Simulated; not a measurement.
# Zn7As: from a guess to a relaxed structure, part 2 of 4

The task: take a trial cell of Zn7As to zero force and stress.

DFT PBE, scalar-relativistic, plane waves, PAW.

## (3) A loose first relaxation

File input.yaml:

```yaml
crystal:
  lattice:
    - [6.11137519, 0.0, 0.0]
    - [0.0, 6.11137519, 0.0]
    - [0.0, 0.0, 6.11137519]
  atoms:
    - { symbol: Zn, position: [0.29071936, 0.0, 0.0] }
    - { symbol: Zn, position: [0.70928064, 0.0, 0.0] }
    - { symbol: Zn, position: [0.0, 0.29071936, 0.0] }
    - { symbol: Zn, position: [0.0, 0.70928064, 0.0] }
    - { symbol: Zn, position: [0.0, 0.0, 0.29071936] }
    - { symbol: Zn, position: [0.0, 0.0, 0.70928064] }
    - { symbol: Zn, position: [0.0, 0.0, 0.0] }
    - { symbol: As, position: [0.5, 0.5, 0.5] }
basis:
  ecutwfc: 420
kpoints:
  mp_grid: { grid: [4, 4, 4] }
hamiltonian:
  xc: pbe
scf:
  occupations: { method: gaussian, width: 0.1 }
  lower_state_search: "off"
output:
  forces: true
  stress: true
  eigenvalues: true
relax:
  adjacent_minimum: "off"
  f_tol: 0.04
  max_steps: 70
  cell: { stress_tol: 0.4 }
```

Run with:

```sh
$ dft run input.yaml --threads 1 --pin off --max-ram 2560MiB --backend cpu --events-out ev --progress --plain --runs-dir out
```

The log of the run:

```text
Warning: RAYON_NUM_THREADS=1 ignored (pool sized by the plan → 1); use --threads N
Engine: dft, x86_64-unknown-linux-gnu
Pseudopotentials: kind: paw
Pseudopotential: Zn, paw, valence charge 12, recommended cutoff 420 eV (normal), Zn.paw
Pseudopotential: As, paw, valence charge 15, recommended cutoff 420 eV (normal), As.paw
Functional definition: PBE
  parameter kappa = 0.804
  parameter beta = 0.06672455060314922
  exchange = pbe_x(kappa = kappa, mu = beta*pi^2/3)
  correlation = pbe_c(beta = beta)
Crystal: 8 atoms, lattice volume = 228.253 Å³
Basis set: ecut = 420 eV, 4457 PW (Γ), exchange–correlation on 90×90×90 points (8 copies of the dense FFT grid, shifted against one another)
Bands: 60, of which v1, the nominal top of the filled ones, is band 50 counted from 1 (49 counted from 0)
Symmetry: 48 space group operations
Space group: Pm-3m (ITA 221), of the structure as read, at distance tolerance 6.1e-5 Å
k-points: 10 of 64
Non-local potential: Zn, projectors of the file, l = 0: 2, l = 1: 2, l = 2: 3, l = 3: 1
Non-local potential: As, projectors of the file, l = 0: 2, l = 1: 2, l = 2: 3, l = 3: 1
PAW form: soft (Blöchl's): semilocal exchange-correlation on the pseudo side does not see the compensation charge
PAW one-centre angular grid: Zn, 590 points (default); XC on 64 Gauss nodes
PAW one-centre angular grid: As, 590 points (default); XC on 64 Gauss nodes
Initial density: superposition of atomic densities (neutral atoms: chi_scale 0, normalization atom), corrected by the library's trained network
Initial wavefunctions: pseudopotential atomic-orbital guess
Functional: x = pbe(κ = 0.804, μ = 0.2195149727645171), c = pbe(β = 0.06672455060314922)
SCF iter   1: F=—  HF=-28063.535400 eV  |F-HF|=—  |Δ(HF+E_count)|=         —  Δρ=9.09e-3  dr2=3.41e-1  ethr=1.77e-3  ⟨swp⟩=8.7  Hψ=3247  notcnv=0  defer=6
preconditioner: auto → LDOS  [metal: Δε(μ)=0.083 eV  Ē_g=10.737 eV  σ=0.100 eV  W_gap=0.38  n_scr=56 (ndim 8)  ℏωp=23.2 eV  f_vac=0.230  D(μ)=7.25/eV (n_scr^D=56)  β→1.0]
SCF iter   2: F=—  HF=-28063.587432 eV  |F-HF|=—  |Δ(HF+E_count)|=   5.20e-2  Δρ=1.23e-2  dr2=2.47e-1  ethr=3.45e-4  ⟨swp⟩=3.0  Hψ=1472  notcnv=0  defer=31
SCF iter   3: F=—  HF=-28063.477321 eV  |F-HF|=—  |Δ(HF+E_count)|=   1.10e-1  Δρ=2.06e-3  dr2=2.71e-2  ethr=2.50e-4  ⟨swp⟩=2.5  Hψ=1093  notcnv=0  defer=31
SCF iter   4: F=—  HF=-28063.477222 eV  |F-HF|=—  |Δ(HF+E_count)|=   9.99e-5  Δρ=1.07e-3  dr2=6.34e-3  ethr=2.74e-5  ⟨swp⟩=2.4  Hψ=1111  notcnv=0  defer=31
SCF iter   5: F=—  HF=-28063.477551 eV  |F-HF|=—  |Δ(HF+E_count)|=   3.30e-4  Δρ=4.36e-4  dr2=4.44e-4  ethr=6.40e-6  ⟨swp⟩=2.0  Hψ=982  notcnv=0  defer=31
SCF iter   6: F=—  HF=-28063.477717 eV  |F-HF|=—  |Δ(HF+E_count)|=   1.66e-4  Δρ=3.28e-4  dr2=2.55e-4  ethr=4.49e-7  ⟨swp⟩=2.9  Hψ=1025  notcnv=0  defer=31
SCF iter   7: F=—  HF=-28063.477751 eV  |F-HF|=—  |Δ(HF+E_count)|=   3.33e-5  Δρ=7.79e-5  dr2=1.27e-5  ethr=2.57e-7  ⟨swp⟩=2.0  Hψ=1012  notcnv=0  defer=31
SCF iter   8: F=—  HF=-28063.477500 eV  |F-HF|=—  |Δ(HF+E_count)|=   2.51e-4  Δρ=1.45e-5  dr2=8.98e-7  ethr=1.29e-8  ⟨swp⟩=2.0  Hψ=1013  notcnv=0  defer=31
SCF iter   9: F=—  HF=-28063.477501 eV  |F-HF|=—  |Δ(HF+E_count)|=   8.66e-7  Δρ=4.66e-6  dr2=1.27e-7  ethr=9.07e-10  ⟨swp⟩=2.1  Hψ=1065  notcnv=0  defer=31
SCF iter  10: F=-28063.477501 eV  HF=-28063.477501 eV  |F-HF|=2.03e-8  |Δ(HF+E_count)|=   2.03e-8  Δρ=1.78e-6  dr2=2.38e-8  ethr=1.01e-10  ⟨swp⟩=12.7  Hψ=3261  notcnv=0
SCF 1 converged in 10 iterations: F = -28063.477501 eV  dr2 = 2.38e-8
relax step   1: F+E_penalty+E_count = -28063.47750096 eV  Δ(F+E_penalty+E_count) = +0.000e0 eV  max|allowed force component| = 1.691e1 eV/Å  Δτ_max = 0.0000 Å  P = +37.584 GPa  Ω = 228.253 Å³  (10 SCF iters, dr2 threshold 1.00e-7 eV, accepted)
Crystal: 8 atoms, lattice volume = 245.333 Å³
Basis set: ecut = 420 eV, 4801 PW (Γ), exchange–correlation on 90×90×90 points (8 copies of the dense FFT grid, shifted against one another)
Initial density: handed on by an earlier stage of this run
Initial wavefunctions: those handed on with the density
iter 1 solved again at ethr=6.40e-4 eV; its pass at ethr=3.10e-3 eV (dr2=6.33e-1 eV) is discarded
SCF iter   1: F=—  HF=-28077.099355 eV  |F-HF|=—  |Δ(HF+E_count)|=         —  Δρ=1.35e-2  dr2=6.29e-1  ethr=6.40e-4  ⟨swp⟩=1.6  Hψ=3320  notcnv=0
preconditioner: auto → LDOS  [metal: Δε(μ)=0.035 eV  Ē_g=10.046 eV  σ=0.100 eV  W_gap=0.19  n_scr=56 (ndim 8)  ℏωp=22.4 eV  f_vac=0.212  D(μ)=10.80/eV (n_scr^D=80)  β→1.0]
SCF iter   2: F=—  HF=-28077.295061 eV  |F-HF|=—  |Δ(HF+E_count)|=   1.96e-1  Δρ=2.07e-2  dr2=7.03e-1  ethr=6.35e-4  ⟨swp⟩=3.8  Hψ=1723  notcnv=0
SCF iter   3: F=—  HF=-28076.992314 eV  |F-HF|=—  |Δ(HF+E_count)|=   3.03e-1  Δρ=3.67e-3  dr2=4.93e-2  ethr=6.35e-4  ⟨swp⟩=3.0  Hψ=1252  notcnv=0  defer=24
SCF iter   4: F=—  HF=-28076.988521 eV  |F-HF|=—  |Δ(HF+E_count)|=   3.79e-3  Δρ=1.36e-3  dr2=1.07e-2  ethr=4.98e-5  ⟨swp⟩=2.0  Hψ=1093  notcnv=0  defer=24
SCF iter   5: F=—  HF=-28076.988696 eV  |F-HF|=—  |Δ(HF+E_count)|=   1.75e-4  Δρ=9.64e-4  dr2=1.56e-3  ethr=1.09e-5  ⟨swp⟩=2.0  Hψ=943  notcnv=0  defer=24
SCF iter   6: F=—  HF=-28076.988235 eV  |F-HF|=—  |Δ(HF+E_count)|=   4.62e-4  Δρ=3.19e-4  dr2=3.47e-4  ethr=1.58e-6  ⟨swp⟩=2.0  Hψ=999  notcnv=0  defer=24
SCF iter   7: F=—  HF=-28076.988273 eV  |F-HF|=—  |Δ(HF+E_count)|=   3.86e-5  Δρ=1.63e-4  dr2=9.60e-5  ethr=3.51e-7  ⟨swp⟩=2.0  Hψ=1019  notcnv=0  defer=24
SCF iter   8: F=—  HF=-28076.988319 eV  |F-HF|=—  |Δ(HF+E_count)|=   4.53e-5  Δρ=2.79e-5  dr2=4.29e-6  ethr=9.70e-8  ⟨swp⟩=2.0  Hψ=982  notcnv=0  defer=24
SCF iter   9: F=-28076.988320 eV  HF=-28076.988320 eV  |F-HF|=1.70e-7  |Δ(HF+E_count)|=   1.39e-6  Δρ=9.49e-6  dr2=2.84e-7  ethr=8.08e-10  ⟨swp⟩=11.1  Hψ=3111  notcnv=0
SCF 2 converged in 9 iterations: F = -28076.988320 eV  dr2 = 2.84e-7
relax step   2: F+E_penalty+E_count = -28076.98832007 eV  Δ(F+E_penalty+E_count) = -1.351e1 eV  max|allowed force component| = 4.447e0 eV/Å  Δτ_max = 0.1801 Å  P = +14.646 GPa  Ω = 245.333 Å³  energy of the carried Pulay correction = -1.046e-2 eV  (9 SCF iters, dr2 threshold 8.00e-7 eV, accepted)
Crystal: 8 atoms, lattice volume = 265.781 Å³
Basis set: ecut = 420 eV, 5185 PW (Γ), exchange–correlation on 90×90×90 points (8 copies of the dense FFT grid, shifted against one another)
iter 1 solved again at ethr=4.33e-4 eV; its pass at ethr=3.10e-3 eV (dr2=4.29e-1 eV) is discarded
SCF iter   1: F=—  HF=-28079.414214 eV  |F-HF|=—  |Δ(HF+E_count)|=         —  Δρ=6.92e-3  dr2=4.25e-1  ethr=4.33e-4  ⟨swp⟩=1.1  Hψ=3184  notcnv=0
preconditioner: auto → LDOS  [metal: Δε(μ)=0.042 eV  Ē_g=9.569 eV  σ=0.100 eV  W_gap=0.23  n_scr=56 (ndim 8)  ℏωp=21.5 eV  f_vac=0.271  D(μ)=13.02/eV (n_scr^D=122)  β→1.0]
SCF iter   2: F=—  HF=-28079.383554 eV  |F-HF|=—  |Δ(HF+E_count)|=   3.07e-2  Δρ=5.74e-3  dr2=5.52e-2  ethr=4.30e-4  ⟨swp⟩=2.1  Hψ=1152  notcnv=0
SCF iter   3: F=—  HF=-28079.369245 eV  |F-HF|=—  |Δ(HF+E_count)|=   1.43e-2  Δρ=2.63e-3  dr2=1.69e-2  ethr=5.58e-5  ⟨swp⟩=2.0  Hψ=1216  notcnv=0  defer=21
SCF iter   4: F=—  HF=-28079.364167 eV  |F-HF|=—  |Δ(HF+E_count)|=   5.08e-3  Δρ=7.25e-4  dr2=4.52e-3  ethr=1.71e-5  ⟨swp⟩=2.0  Hψ=949  notcnv=0  defer=21
SCF iter   5: F=—  HF=-28079.364384 eV  |F-HF|=—  |Δ(HF+E_count)|=   2.17e-4  Δρ=2.33e-4  dr2=3.43e-4  ethr=4.57e-6  ⟨swp⟩=2.0  Hψ=601  notcnv=0  defer=21
SCF iter   6: F=—  HF=-28079.364429 eV  |F-HF|=—  |Δ(HF+E_count)|=   4.48e-5  Δρ=2.17e-4  dr2=1.34e-4  ethr=3.47e-7  ⟨swp⟩=2.0  Hψ=1026  notcnv=0  defer=21
SCF iter   7: F=—  HF=-28079.364426 eV  |F-HF|=—  |Δ(HF+E_count)|=   3.00e-6  Δρ=1.45e-4  dr2=6.78e-5  ethr=1.36e-7  ⟨swp⟩=2.0  Hψ=1022  notcnv=0  defer=21
SCF iter   8: F=—  HF=-28079.364417 eV  |F-HF|=—  |Δ(HF+E_count)|=   8.86e-6  Δρ=2.32e-5  dr2=2.31e-6  ethr=6.85e-8  ⟨swp⟩=2.0  Hψ=1020  notcnv=0  defer=21
SCF iter   9: F=—  HF=-28079.364420 eV  |F-HF|=—  |Δ(HF+E_count)|=   2.93e-6  Δρ=8.34e-6  dr2=9.00e-7  ethr=8.08e-10  ⟨swp⟩=10.1  Hψ=3060  notcnv=0
SCF iter  10: F=-28079.364420 eV  HF=-28079.364420 eV  |F-HF|=3.72e-8  |Δ(HF+E_count)|=   1.74e-7  Δρ=2.54e-6  dr2=8.69e-8  ethr=8.08e-10  ⟨swp⟩=3.9  Hψ=1719  notcnv=0
SCF 3 converged in 10 iterations: F = -28079.364420 eV  dr2 = 8.69e-8
relax step   3: F+E_penalty+E_count = -28079.36441971 eV  Δ(F+E_penalty+E_count) = -2.376e0 eV  max|allowed force component| = 1.456e0 eV/Å  Δτ_max = 0.0525 Å  P = +8.642 GPa  Ω = 265.781 Å³  energy of the carried Pulay correction = -2.204e-2 eV  (10 SCF iters, dr2 threshold 8.00e-7 eV, accepted)
[... from here on, the SCF cycles and remarks between the steps are left out ...]
relax step   4: F+E_penalty+E_count = -28080.81747454 eV  Δ(F+E_penalty+E_count) = -1.453e0 eV  max|allowed force component| = 3.087e-1 eV/Å  Δτ_max = 0.0220 Å  P = +3.040 GPa  Ω = 304.693 Å³  energy of the carried Pulay correction = -4.165e-2 eV  (10 SCF iters, dr2 threshold 8.00e-7 eV, accepted)
relax step   5: F+E_penalty+E_count = -28081.06310461 eV  Δ(F+E_penalty+E_count) = -2.456e-1 eV  max|allowed force component| = 3.603e-1 eV/Å  Δτ_max = 0.0061 Å  P = -0.524 GPa  Ω = 341.171 Å³  energy of the carried Pulay correction = -5.765e-2 eV  (10 SCF iters, dr2 threshold 8.00e-7 eV, accepted)
relax step   6: F+E_penalty+E_count = -28081.09320513 eV  Δ(F+E_penalty+E_count) = -3.010e-2 eV  max|allowed force component| = 1.055e-1 eV/Å  Δτ_max = 0.0110 Å  P = +0.048 GPa  Ω = 334.779 Å³  energy of the carried Pulay correction = -5.500e-2 eV  (8 SCF iters, dr2 threshold 8.00e-7 eV, accepted)
relax step   7: F+E_penalty+E_count = -28081.09453215 eV  Δ(F+E_penalty+E_count) = -1.327e-3 eV  max|allowed force component| = 1.921e-3 eV/Å  Δτ_max = 0.0041 Å  P = -0.002 GPa  Ω = 335.280 Å³  energy of the carried Pulay correction = -5.521e-2 eV  (6 SCF iters, dr2 threshold 6.95e-7 eV, accepted)
relax step   8: F+E_penalty+E_count = -28081.32293715 eV  Δ(F+E_penalty+E_count) = -2.284e-1 eV  max|allowed force component| = 1.429e-2 eV/Å  Δτ_max = 0.0000 Å  P = +1.200 GPa  Ω = 335.280 Å³  stress off target by 1.20e0 GPa  SCF on the basis re-selected at this cell (its energy is not comparable with the rows above)  (11 SCF iters)
relax step   9: F+E_penalty+E_count = -28081.39015820 eV  Δ(F+E_penalty+E_count) = -6.722e-2 eV  max|allowed force component| = 9.338e-3 eV/Å  Δτ_max = 0.0004 Å  P = +0.564 GPa  Ω = 348.149 Å³  energy of the carried Pulay correction = -2.722e-3 eV  (10 SCF iters, dr2 threshold 8.00e-7 eV, accepted)
relax step  10: F+E_penalty+E_count = -28081.41057294 eV  Δ(F+E_penalty+E_count) = -2.041e-2 eV  max|allowed force component| = 1.271e-2 eV/Å  Δτ_max = 0.0001 Å  P = +0.006 GPa  Ω = 362.280 Å³  energy of the carried Pulay correction = -6.473e-3 eV  (9 SCF iters, dr2 threshold 7.95e-7 eV, accepted)
iter 1 solved again at ethr=1.02e-6 eV; its pass at ethr=3.10e-3 eV (dr2=1.01e-3 eV) is discarded
SCF iter   1: F=—  HF=-28081.340816 eV  |F-HF|=—  |Δ(HF+E_count)|=         —  Δρ=5.40e-4  dr2=3.66e-4  ethr=1.02e-6  ⟨swp⟩=2.5  Hψ=3949  notcnv=0
preconditioner: auto → LDOS  [metal: Δε(μ)=0.005 eV  Ē_g=8.621 eV  σ=0.100 eV  W_gap=0.03  n_scr=80 (ndim 8)  ℏωp=18.4 eV  f_vac=0.385  D(μ)=25.69/eV (n_scr^D=256)  β→1.0]
SCF iter   2: F=—  HF=-28081.415538 eV  |F-HF|=—  |Δ(HF+E_count)|=   7.47e-2  Δρ=9.77e-5  dr2=1.06e-4  ethr=3.70e-7  ⟨swp⟩=2.9  Hψ=1123  notcnv=0
SCF iter   3: F=—  HF=-28081.415441 eV  |F-HF|=—  |Δ(HF+E_count)|=   9.74e-5  Δρ=1.09e-4  dr2=9.99e-5  ethr=1.07e-7  ⟨swp⟩=2.0  Hψ=1036  notcnv=0
SCF iter   4: F=—  HF=-28081.414665 eV  |F-HF|=—  |Δ(HF+E_count)|=   7.76e-4  Δρ=5.60e-5  dr2=2.65e-5  ethr=1.01e-7  ⟨swp⟩=2.5  Hψ=1034  notcnv=0
SCF iter   5: F=—  HF=-28081.415612 eV  |F-HF|=—  |Δ(HF+E_count)|=   9.48e-4  Δρ=6.09e-5  dr2=3.07e-5  ethr=2.68e-8  ⟨swp⟩=2.2  Hψ=1060  notcnv=0
SCF iter   6: F=—  HF=-28081.415622 eV  |F-HF|=—  |Δ(HF+E_count)|=   9.62e-6  Δρ=2.48e-5  dr2=1.38e-5  ethr=2.68e-8  ⟨swp⟩=2.2  Hψ=880  notcnv=0
SCF iter   7: F=—  HF=-28081.415622 eV  |F-HF|=—  |Δ(HF+E_count)|=   3.80e-7  Δρ=6.53e-6  dr2=9.43e-7  ethr=1.40e-8  ⟨swp⟩=2.0  Hψ=675  notcnv=0
SCF iter   8: F=—  HF=-28081.415701 eV  |F-HF|=—  |Δ(HF+E_count)|=   7.88e-5  Δρ=1.11e-6  dr2=2.36e-8  ethr=9.53e-10  ⟨swp⟩=2.0  Hψ=675  notcnv=0
SCF iter   9: F=-28081.415701 eV  HF=-28081.415701 eV  |F-HF|=6.42e-8  |Δ(HF+E_count)|=   2.31e-8  Δρ=5.79e-7  dr2=2.80e-9  ethr=5.17e-12  ⟨swp⟩=4.4  Hψ=2302  notcnv=0
SCF 11 converged in 9 iterations: F = -28081.415701 eV  dr2 = 2.80e-9
relax step  11: F+E_penalty+E_count = -28081.41570115 eV  Δ(F+E_penalty+E_count) = -5.128e-3 eV  max|allowed force component| = 1.296e-2 eV/Å  Δτ_max = 0.0000 Å  P = -0.012 GPa  Ω = 362.280 Å³  stress off target by 1.15e-2 GPa  SCF on the basis re-selected at this cell (its energy is not comparable with the rows above)  (9 SCF iters)
basis re-selected at this cell: Δ(F+E_penalty+E_count) = -5.128e-3 eV, ΔP = -0.017 GPa vs the last step (what re-selecting the basis moved, of the pressure what is left beyond the Pulay correction that the steps carried, after the strain that the cell walked since its last selection, with what the two solves' SCF thresholds leave and, on support functions, any second-order correction that the steps lacked; it is no measure of the basis error at this ecutwfc). This SCF's stress stands 1.15e-2 GPa from its target on what of the cell is left free (relax.cell.stress_tol is 4.00e-1 GPa) and its largest allowed force component is 1.30e-2 eV/Å (relax.f_tol is 4.00e-2 eV/Å): within both
SCF converged after 9 iterations
Free energy (F): -28081.415701 eV
Harris-Foulkes:  -28081.415701 eV  (|F-HF|=6.42e-8)
Internal energy: -28081.287401 eV  (E = F + TS)
E sigma→0 (E₀):  -28081.351551 eV
Entropy (-TS):   -0.128301 eV (-16.038 meV/atom)
Fermi energy:    1.149540 eV
--- Per-component energies (eV) ---
  E_band       = -810.967273
  E_kinetic    = 1008.634153
  E_local      = -21397.417368  (includes V_loc(G=0)·N_el)
  E_nonlocal   = 3603.546193
  E_hartree    = 9454.918214
  E_xc         = -1030.431801
  E_vxc        = -428.608831  (∫ρ·V_xc dr)
  E_paw        = -14606.531010  (= ΣΔE_a)
  E_vpaw       = -2506.954652  (= ΣTr[D̂ρ^β])
  E_aug_tail   = -0.002526  (compensation charges beyond the density's cutoff)
  E_ewald      = -5114.003254
  E_smearing   = -0.128301  (= −TS)
  E_closure    = 0.000000  (closes the sum)
  Σ components = -28081.415701   (vs F -28081.415701, Δ=0.00e0)
--- Forces (eV/Å), atoms counted from 1 ---
  atom   1  Zn    -0.01295653     0.00000000     0.00000000
  atom   2  Zn     0.01295653    -0.00000000    -0.00000000
  atom   3  Zn    -0.00000000    -0.01295653     0.00000000
  atom   4  Zn     0.00000000     0.01295653    -0.00000000
  atom   5  Zn    -0.00000000    -0.00000000    -0.01295653
  atom   6  Zn     0.00000000     0.00000000     0.01295653
  atom   7  Zn    -0.00000000     0.00000000    -0.00000000
  atom   8  As    -0.00000000     0.00000000     0.00000000
  max |Σ_I F_I| component: 2.78e-17 eV/Å
--- Stress (GPa, compression-positive) ---
       -0.011521       0.000000       0.000000
        0.000000      -0.011521       0.000000
        0.000000       0.000000      -0.011521
  P = ⅓ Tr σ = -0.0115 GPa (-0.115 kbar)
--- Band table (eV; the first three rows and the last of 10) ---
  k-point 0: bands = ["-33.8879", "-33.8879", "-33.8879", "-33.8879", "-33.8879", "-7.8756", "-7.3794", "-7.3794", "-7.3417", "-6.8852", "-6.8852", "-6.8852", "-6.3197", "-6.3197", "-6.3197", "-6.2144", "-6.2144", "-6.2144", "-6.0861", "-6.0861", "-6.0127", "-6.0127", "-6.0127", "-5.9921", "-5.9575", "-5.9575", "-5.9525", "-5.9363", "-5.9363", "-5.9363", "-5.9119", "-5.9119", "-5.7471", "-5.7471", "-5.7471", "-5.6878", "-5.6878", "-5.6878", "-5.6589", "-5.6589", "-5.6589", "-5.2311", "-2.2888", "-2.2888", "-1.8123", "-1.8123", "-1.8123", "-1.2738", "1.1723", "1.1723", "1.1723", "3.6726", "3.6726", "3.6726", "3.7445", "3.7445", "3.7445", "4.1167", "4.1167", "4.1167"]
  k-point 1: bands = ["-33.8879", "-33.8879", "-33.8879", "-33.8879", "-33.8879", "-7.8740", "-7.3793", "-7.3639", "-7.2260", "-6.9065", "-6.9065", "-6.8850", "-6.3834", "-6.2891", "-6.2891", "-6.2250", "-6.2161", "-6.1709", "-6.1709", "-6.0738", "-6.0570", "-6.0293", "-6.0126", "-6.0126", "-5.9852", "-5.9689", "-5.9560", "-5.9405", "-5.9405", "-5.9188", "-5.9157", "-5.9119", "-5.7682", "-5.7682", "-5.7130", "-5.7130", "-5.6878", "-5.6691", "-5.6691", "-5.6589", "-5.6099", "-5.1891", "-2.9701", "-2.2839", "-1.7659", "-1.7659", "-1.6832", "-0.2332", "1.1398", "1.1398", "1.2170", "2.8579", "2.8579", "3.5505", "3.5986", "3.6978", "3.8759", "3.8759", "4.8083", "5.2317"]
  k-point 2: bands = ["-33.8879", "-33.8879", "-33.8879", "-33.8879", "-33.8879", "-7.8725", "-7.3792", "-7.3621", "-6.9860", "-6.9254", "-6.9254", "-6.8847", "-6.6656", "-6.2765", "-6.2751", "-6.2751", "-6.2177", "-6.0828", "-6.0828", "-6.0614", "-6.0546", "-6.0383", "-6.0127", "-6.0120", "-6.0120", "-5.9591", "-5.9591", "-5.9560", "-5.9450", "-5.9339", "-5.9119", "-5.9059", "-5.8268", "-5.8268", "-5.7254", "-5.7254", "-5.6878", "-5.6712", "-5.6712", "-5.6589", "-5.5470", "-5.1457", "-3.3092", "-2.2789", "-1.7174", "-1.7174", "-1.6825", "1.0771", "1.0951", "1.0951", "1.1973", "2.5704", "2.5704", "2.8105", "3.3941", "3.6801", "3.7240", "3.7957", "3.7957", "6.7503"]
  k-point 9: bands = ["-33.8879", "-33.8879", "-33.8879", "-33.8879", "-33.8879", "-7.8699", "-7.1372", "-7.1372", "-6.9602", "-6.9602", "-6.9602", "-6.6503", "-6.6503", "-6.6503", "-6.5394", "-6.1518", "-6.1518", "-6.1518", "-6.0733", "-6.0363", "-6.0363", "-6.0363", "-6.0129", "-6.0129", "-6.0129", "-5.9901", "-5.9901", "-5.9794", "-5.9794", "-5.9333", "-5.9333", "-5.9333", "-5.8828", "-5.8828", "-5.8828", "-5.8762", "-5.7429", "-5.7429", "-5.7429", "-5.3941", "-5.3941", "-4.9911", "-3.2261", "-3.2261", "-3.2261", "0.7573", "0.7573", "0.7573", "1.3420", "1.3420", "1.3420", "2.1599", "2.1599", "2.1803", "2.1803", "2.1803", "4.3038", "5.2634", "5.2634", "5.2634"]
--- Relaxed structure (9 steps of the walk, 9 accepted, 2 SCFs on fresh bases) ---
  F+E_penalty+E_count = -28081.41570115 eV   max|allowed force component| = 1.296e-2 eV/Å   (the final SCF, on the basis selected at the relaxed cell)
  cell:  # Å, volume = 362.2798 Å³
    - [7.128772005994394, -1.0833355937178202e-33, 1.3401262529694516e-33]
    - [-3.6512421862341344e-33, 7.128772005994394, 2.5679065925163143e-34]
    - [8.265449344661888e-34, 0.0, 7.128772005994396]
  atoms:
    - { symbol: Zn, position: [0.3337822309215643, -1.4192578773557518e-19, 2.1288868160336349e-19] }
    - { symbol: Zn, position: [0.666217769078436, -1.4192578773557532e-19, 2.1288868160336346e-19] }
    - { symbol: Zn, position: [6.386660448100896e-19, 0.3337822309215643, 2.1288868160336324e-19] }
    - { symbol: Zn, position: [6.386660448100901e-19, 0.666217769078436, 2.1288868160336375e-19] }
    - { symbol: Zn, position: [6.386660448100908e-19, -1.4192578773557556e-19, 0.3337822309215642] }
    - { symbol: Zn, position: [6.386660448100906e-19, -1.419257877355755e-19, 0.6662177690784359] }
    - { symbol: Zn, position: [6.386660448100918e-19, -1.4192578773557587e-19, 2.1288868160336317e-19] }
    - { symbol: As, position: [0.5, 0.5, 0.49999999999999994] }
```

Wall time 2.2 min (1 thread of Intel Xeon Platinum 8488C (Sapphire Rapids), shared host); peak memory 0.69 GiB.

Relaxation path:

```csv
step,energy from step 1 (eV/cell),largest force component (eV/Å),pressure (GPa),volume (Å³)
1,0.0000,16.9114,37.58,228.25
2,-13.5108,4.4470,14.65,245.33
3,-15.8869,1.4560,8.64,265.78
4,-17.3400,0.3087,3.04,304.69
5,-17.5856,0.3603,-0.52,341.17
6,-17.6157,0.1055,0.05,334.78
7,-17.6170,0.0019,0.00,335.28
8,-17.8454,0.0143,1.20,335.28
9,-17.9127,0.0093,0.56,348.15
10,-17.9331,0.0127,0.01,362.28
11,-17.9382,0.0130,-0.01,362.28
```

Step 1 is the start. Steps 8, 11 each repeat the geometry before them on a plane-wave basis chosen anew, so the energy can jump there without any move.

|  | before | after | change |
| --- | --- | --- | --- |
| a (Å) | 6.111 | 7.129 | +16.6 % |
| b (Å) | 6.111 | 7.129 | +16.6 % |
| c (Å) | 6.111 | 7.129 | +16.6 % |
| volume (Å³/atom) | 28.53 | 45.28 | +58.7 % |
| shortest distance (Å) | 1.777 | 2.370 | +33.4 % |
| space group (0.01 Å) | Pm-3m | Pm-3m | same |

The run keeps the 48 symmetry operations of the start, so it could not have lowered the symmetry.

[end of part 2 of 4]
